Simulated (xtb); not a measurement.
# C3H7OSi− (SMILES CCC(=O)[SiH2-]) at GFN2-xTB

Aim: a geometry optimisation of C3H7OSi−. 

The calculation is run with xtb 6.7.1.

2 further runs of the same task are left out: 2 set aside as unsound or not needed.

### 1 The structure to begin with

C3H7OSi−: 12 atoms, total charge -1, spin state singlet. SMILES: `CCC(=O)[SiH2-]`. The shape is that of a GFN2-xTB optimisation. This is one conformer, not always the lowest. The run starts from this shape.

Bond lengths: C1–C2 1.526 Å, C2–C3 1.539 Å, C3–O4 1.251 Å, C3–Si5 1.814 Å, C1–H6 1.089 Å, C1–H7 1.094 Å, C1–H8 1.090 Å, C2–H9 1.093 Å, C2–H10 1.097 Å, Si5–H11 1.456 Å, Si5–H12 1.467 Å. Some angles: C1–C2–C3 109.2°, C2–C3–O4 117.5°, C2–C3–Si5 115.6°, O4–C3–Si5 125.9°, C1–C2–H9 109.5°, C1–C2–H10 109.5°, C3–C2–H9 110.0°, C3–C2–H10 109.8°, C2–C1–H6 109.6°, C2–C1–H7 111.8°.

### 2 A geometry optimisation at GFN2-xTB

.CHRG

```
-1
```

.UHF

```
0
```

struc.xyz

```xyz
12

C     -1.07070     0.95891     0.47013
C      0.40045     0.59445     0.64377
C      0.59821    -0.89297     0.30022
O      0.64222    -1.70546     1.25063
Si     1.03394    -1.24871    -1.42471
H     -1.37871     0.75364    -0.55393
H     -1.25468     2.01547     0.68483
H     -1.68555     0.35643     1.13835
H      1.01058     1.21541    -0.01737
H      0.70359     0.77895     1.68137
H      0.59110    -2.56539    -1.86162
H      0.40956    -0.26074    -2.31169
```

Launch:

```bash
$ xtb struc.xyz -o vtight > out.txt 2> xtb.err
```

The log of the run:

```text
* xtb version 6.7.1
[...]
          :  # basis functions                  33          :
[...]
          :  # electrons                        30          :
[...]
          :  Hamiltonian                  GFN2-xTB          :
[...]
          :  net charge                         -1          :
          :  unpaired electrons                  0          :
[...]
   *** convergence criteria satisfied after 13 iterations ***
[...]
   *** GEOMETRY OPTIMIZATION CONVERGED AFTER 8 ITERATIONS ***
[...]
   *** convergence criteria satisfied after 3 iterations ***
[...]
         ::                     SUMMARY                     ::
         :::::::::::::::::::::::::::::::::::::::::::::::::::::
         :: total energy             -15.909268319413 Eh    ::
         :: gradient norm              0.000026988563 Eh/a0 ::
         :: HOMO-LUMO gap              1.976067589589 eV    ::
         ::.................................................::
         :: SCC energy               -16.085441798519 Eh    ::
         :: -> isotropic ES            0.143619019614 Eh    ::
         :: -> anisotropic ES          0.005167863586 Eh    ::
         :: -> anisotropic XC          0.002265919060 Eh    ::
         :: -> dispersion             -0.009065198773 Eh    ::
         :: repulsion energy           0.176173479106 Eh    ::
         :: add. restraining           0.000000000000 Eh    ::
         :: total charge              -1.000000000000 e     ::
         :::::::::::::::::::::::::::::::::::::::::::::::::::::
[...]
        15        2.0000           -0.0993211              -2.7027 (HOMO)
        16                         -0.0267020              -0.7266 (LUMO)
[...]
     #   Z          covCN         q      C6AA      α(0)
     1   6 C        3.752    -0.072    21.943     6.680
     2   6 C        3.816    -0.056    21.558     6.608
     3   6 C        2.717     0.083    26.122     8.366
     4   8 O        0.861    -0.568    25.354     6.751
     5  14 Si       2.745     0.007   198.299    30.924
     6   1 H        0.925     0.017     2.780     2.608
     7   1 H        0.924    -0.011     3.254     2.821
     8   1 H        0.925     0.014     2.823     2.627
     9   1 H        0.924    -0.021     3.444     2.902
    10   1 H        0.924    -0.010     3.234     2.812
    11   1 H        0.920    -0.181     9.511     4.823
    12   1 H        0.917    -0.202    10.962     5.178
[...]
     #   Z sym  total        # sym  WBO       # sym  WBO       # sym  WBO
 ---------------------------------------------------------------------------
     1   6 C    3.997 --     2 C    1.009     8 H    0.990     6 H    0.990
                             7 H    0.986
     2   6 C    3.977 --     1 C    1.009     9 H    0.987    10 H    0.976
                             3 C    0.974
     3   6 C    3.883 --     4 O    1.613     5 Si   1.204     2 C    0.974
     4   8 O    1.895 --     3 C    1.613     5 Si   0.202
     5  14 Si   3.163 --     3 C    1.204    11 H    0.886    12 H    0.876
                             4 O    0.202
     6   1 H    1.000 --     1 C    0.990
     7   1 H    1.000 --     1 C    0.986
     8   1 H    1.000 --     1 C    0.990
     9   1 H    1.000 --     2 C    0.987
    10   1 H    1.000 --     2 C    0.976
[...]
molecular dipole:
                 x           y           z       tot (Debye)
 q only:       -0.956       2.397       0.041
   full:       -1.598       2.664       0.317       7.937
molecular quadrupole (traceless):
[...]
          | TOTAL ENERGY              -15.909268319413 Eh   |
          | GRADIENT NORM               0.000026988563 Eh/α |
          | HOMO-LUMO GAP               1.976067589589 eV   |
           -------------------------------------------------
[...]
```

Standard error:

```text
normal termination of xtb
```

Wall time 0.14 s (1 thread of Intel Xeon at 2.70GHz, shared host).

The path in brief:

| step | energy from the first frame kept (eV) |
| --- | --- |
| 0 | 0.0000 |
| 1 | -0.0001 |
| 2 | -0.0002 |
| 3 | -0.0002 |
| 4 | -0.0002 |
| 5 | -0.0002 |
| 6 | -0.0002 |
| 7 | -0.0002 |

After the run. Bond lengths: C1–C2 1.525 Å, C2–C3 1.539 Å, C3–O4 1.251 Å, C3–Si5 1.814 Å, C1–H6 1.089 Å, C1–H7 1.094 Å, C1–H8 1.090 Å, C2–H9 1.093 Å, C2–H10 1.097 Å, Si5–H11 1.457 Å, Si5–H12 1.466 Å. Some angles: C1–C2–C3 109.3°, C2–C3–O4 117.5°, C2–C3–Si5 115.7°, O4–C3–Si5 125.9°, C1–C2–H9 109.5°, C1–C2–H10 109.5°, C3–C2–H9 110.1°, C3–C2–H10 109.7°, C2–C1–H6 109.6°, C2–C1–H7 111.8°.

### 3 Summary of results

At GFN2-xTB:

| quantity | value |
| --- | --- |
| total energy at the end | -15.90927 Eh |
| HOMO energy | -2.70 eV |
| LUMO energy | -0.73 eV |
| HOMO–LUMO gap | 1.98 eV |
| dispersion energy | -23.80 kJ/mol |
| mean polarisability (D4 model) | 83.1 bohr³ |

What this shows: At the final geometry: Bond lengths: C1–C2 1.525 Å, C2–C3 1.539 Å, C3–O4 1.251 Å, C3–Si5 1.814 Å, C1–H6 1.089 Å, C1–H7 1.094 Å, C1–H8 1.090 Å, C2–H9 1.093 Å, C2–H10 1.097 Å, Si5–H11 1.457 Å, Si5–H12 1.466 Å. Some angles: C1–C2–C3 109.3°, C2–C3–O4 117.5°, C2–C3–Si5 115.7°, O4–C3–Si5 125.9°, C1–C2–H9 109.5°, C1–C2–H10 109.5°, C3–C2–H9 110.1°, C3–C2–H10 109.7°, C2–C1–H6 109.6°, C2–C1–H7 111.8°. The optimisation took 8 steps and changed the energy by -0.000 eV.
